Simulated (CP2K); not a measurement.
# AlNH2ClF (SMILES [NH2][Al]([F])[Cl]): GFN2-xTB

Aim: the vertical electron affinity of AlNH2ClF at GFN2-xTB, from 2 runs. 

The calculation is run with CP2K 2026.2.

1 further run of the same task is left out (set aside as unsound or not needed).

**1. The molecule**

The species is AlNH2ClF (6 atoms), meant as a singlet with charge 0. As SMILES, `[NH2][Al]([F])[Cl]`. The coordinates come from a PBE0-D4/def2-TZVP relaxation.

Bond lengths: N1–Al2 1.746 Å, Al2–F3 1.641 Å, Al2–Cl4 2.079 Å, N1–H5 1.006 Å, N1–H6 1.006 Å. Angles: N1–Al2–F3 119.8°, N1–Al2–Cl4 121.2°, F3–Al2–Cl4 119.0°, Al2–N1–H5 124.6°, Al2–N1–H6 124.3°, H5–N1–H6 111.1°.

**2. A single-point energy at GFN2-xTB**

Contents of qs.inp:

```
&GLOBAL
 PROJECT qs
 RUN_TYPE ENERGY
 PRINT_LEVEL MEDIUM
&END GLOBAL

&FORCE_EVAL
 METHOD QUICKSTEP
 &DFT
  # Quickstep
  &QS
   METHOD XTB
   EPS_DEFAULT 1.0E-10
   &XTB
    GFN_TYPE TBLITE
    &TBLITE
     METHOD GFN2
    &END TBLITE
    CHECK_ATOMIC_CHARGES F
   &END XTB
  &END QS
  &POISSON
   PERIODIC NONE
   POISSON_SOLVER ANALYTIC
  &END POISSON
  &SCF
   SCF_GUESS ATOMIC
   EPS_SCF 1.0E-07
   MAX_SCF 150
   ADDED_MOS 2
   &DIAGONALIZATION
    ALGORITHM STANDARD
   &END DIAGONALIZATION
   &MIXING
    METHOD DIRECT_P_MIXING
    ALPHA 0.4
   &END MIXING
  &END SCF
  # extra output
  &PRINT
   &MOMENTS
    PERIODIC F
    REFERENCE COM
    MAX_MOMENT 1
   &END MOMENTS
   &MO ON
    ENERGIES T
    OCCUPATION_NUMBERS T
    NDIGITS 6
    &EACH
     QS_SCF 0
    &END EACH
    ADD_LAST NUMERIC
   &END MO
   &HIRSHFELD OFF
   &END HIRSHFELD
  &END PRINT
 &END DFT
 # atoms, cell and kinds
 &SUBSYS
  &CELL
   ABC 13.7 15.7 14.6
   PERIODIC NONE
  &END CELL
  &COORD
   SCALED T
   N    0.47732482   0.57493949   0.49763356
   Al   0.49665328   0.46527707   0.50572260
   F    0.56156569   0.42665287   0.59057192
   Cl   0.43872628   0.38181847   0.40942808
   H    0.50350000   0.61818153   0.54219521
   H    0.43843431   0.60318153   0.44769521
  &END COORD
 &END SUBSYS
&END FORCE_EVAL
```

Command:

```sh
$ OMP_NUM_THREADS=1 cp2k.psmp -i qs.inp > qs.out 2>&1
```

Log:

```text
CP2K| version string:                                       CP2K version 2026.2
[...]
 GLOBAL| Method name                                                        CP2K
[...]
 GLOBAL| Run type                                                         ENERGY
[...]
                             - Atoms:                                          6
[...]
                             - Spherical basis functions:                     28
[...]
 Number of electrons:                                                         24
[...]
  *** SCF run converged in    20 steps ***
[...]
  Fermi energy:                                                -0.29442015440774
[...]
 TB_DIPOLE| Moment [Debye]         -0.58448680       2.64956421      -0.44775828
 TB_DIPOLE| Derivative [a.u.]       0.00000000       0.00000000       0.00000000
[...]
 ENERGY| Total FORCE_EVAL ( QS ) energy [hartree]            -14.464192552438247
[...]
```

It took 0.24 s on 1 thread of Arm Neoverse V2, shared host.

**3. The doublet anion at the same level**

Contents of calc.inp:

```
&GLOBAL
 PROJECT_NAME calc
 RUN_TYPE ENERGY
 PRINT_LEVEL MEDIUM
&END GLOBAL

&FORCE_EVAL
 METHOD Quickstep
 &DFT
  CHARGE -1
  MULTIPLICITY 2
  SPIN_POLARIZED T
  &QS
   METHOD XTB
   EPS_DEFAULT 1.0E-10
   &XTB
    GFN_TYPE TBLITE
    &TBLITE
     METHOD GFN2
    &END TBLITE
    CHECK_ATOMIC_CHARGES F
   &END XTB
  &END QS
  &POISSON
   PERIODIC NONE
   POISSON_SOLVER ANALYTIC
  &END POISSON
  &SCF
   SCF_GUESS ATOMIC
   EPS_SCF 1.0E-07
   MAX_SCF 150
   ADDED_MOS 4
   &DIAGONALIZATION
    ALGORITHM STANDARD
   &END DIAGONALIZATION
   &MIXING
    METHOD DIRECT_P_MIXING
    ALPHA 0.4
   &END MIXING
   &SMEAR ON
    METHOD FERMI_DIRAC
    ELECTRONIC_TEMPERATURE [K] 300
    FIXED_MAGNETIC_MOMENT 1.0
   &END SMEAR
  &END SCF
  &PRINT
   &MOMENTS
    PERIODIC F
    REFERENCE COM
    MAX_MOMENT 1
   &END MOMENTS
   &MO ON
    ENERGIES T
    OCCUPATION_NUMBERS T
    NDIGITS 6
    &EACH
     QS_SCF 0
    &END EACH
    ADD_LAST NUMERIC
   &END MO
   &HIRSHFELD OFF
   &END HIRSHFELD
  &END PRINT
 &END DFT
 &SUBSYS
  &CELL
   ABC 13.7 15.7 14.6
   PERIODIC NONE
  &END CELL
  &COORD
   SCALED T
   N    0.47732482   0.57493949   0.49763356
   Al   0.49665328   0.46527707   0.50572260
   F    0.56156569   0.42665287   0.59057192
   Cl   0.43872628   0.38181847   0.40942808
   H    0.50350000   0.61818153   0.54219521
   H    0.43843431   0.60318153   0.44769521
  &END COORD
 &END SUBSYS
&END FORCE_EVAL
```

Command:

```sh
$ OMP_NUM_THREADS=1 cp2k.psmp -i calc.inp -o calc.out
```

Log:

```text
CP2K| version string:                                       CP2K version 2026.2
[...]
 GLOBAL| Method name                                                        CP2K
[...]
 GLOBAL| Run type                                                         ENERGY
[...]
                             - Atoms:                                          6
[...]
                             - Spherical basis functions:                     28
[...]
 Number of electrons:                                                         13
[...]
  *** SCF run converged in    20 steps ***
[...]
  Fermi energy:                                                -0.00883719351242
[...]
 TB_DIPOLE| Moment [Debye]         -0.29752531       0.62921177      -0.34522229
 TB_DIPOLE| Derivative [a.u.]       0.00000000       0.00000000       0.00000000
[...]
 ENERGY| Total FORCE_EVAL ( QS ) energy [hartree]            -14.615333071016749
[...]
```

Wall time 0.26 s (1 thread of Arm Neoverse V2, shared host).

**4. Summary of results**

Level: GFN2-xTB.

```
                                                   quantity         value
                             singlet AlNH2ClF: total energy  -14.46419 Eh
singlet AlNH2ClF: dipole moment (from atomic charges alone)        2.75 D
                              singlet AlNH2ClF: HOMO energy     -11.14 eV
                              singlet AlNH2ClF: LUMO energy      -7.12 eV
                            singlet AlNH2ClF: HOMO–LUMO gap       4.02 eV
                        singlet AlNH2ClF: dispersion energy  -7.21 kJ/mol
                                doublet anion: total energy  -14.61533 Eh
          doublet anion: HOMO energy (highest over α and β)      -1.11 eV
           doublet anion: LUMO energy (lowest over α and β)      -0.65 eV
                           doublet anion: dispersion energy  -8.33 kJ/mol
          vertical electron affinity (to the doublet anion)      4.113 eV
```

**Reading.** At fixed nuclei the extra electron is bound by 4.11 eV (95 kcal/mol). A minimal valence basis can't be trusted even for the sign of an electron affinity. xTB total energies overstate such differences by several eV unless an empirical shift is taken off; none is applied here. The dipole (singlet AlNH2ClF) comes from point charges on the atoms alone, without atomic dipoles, so it is partial.
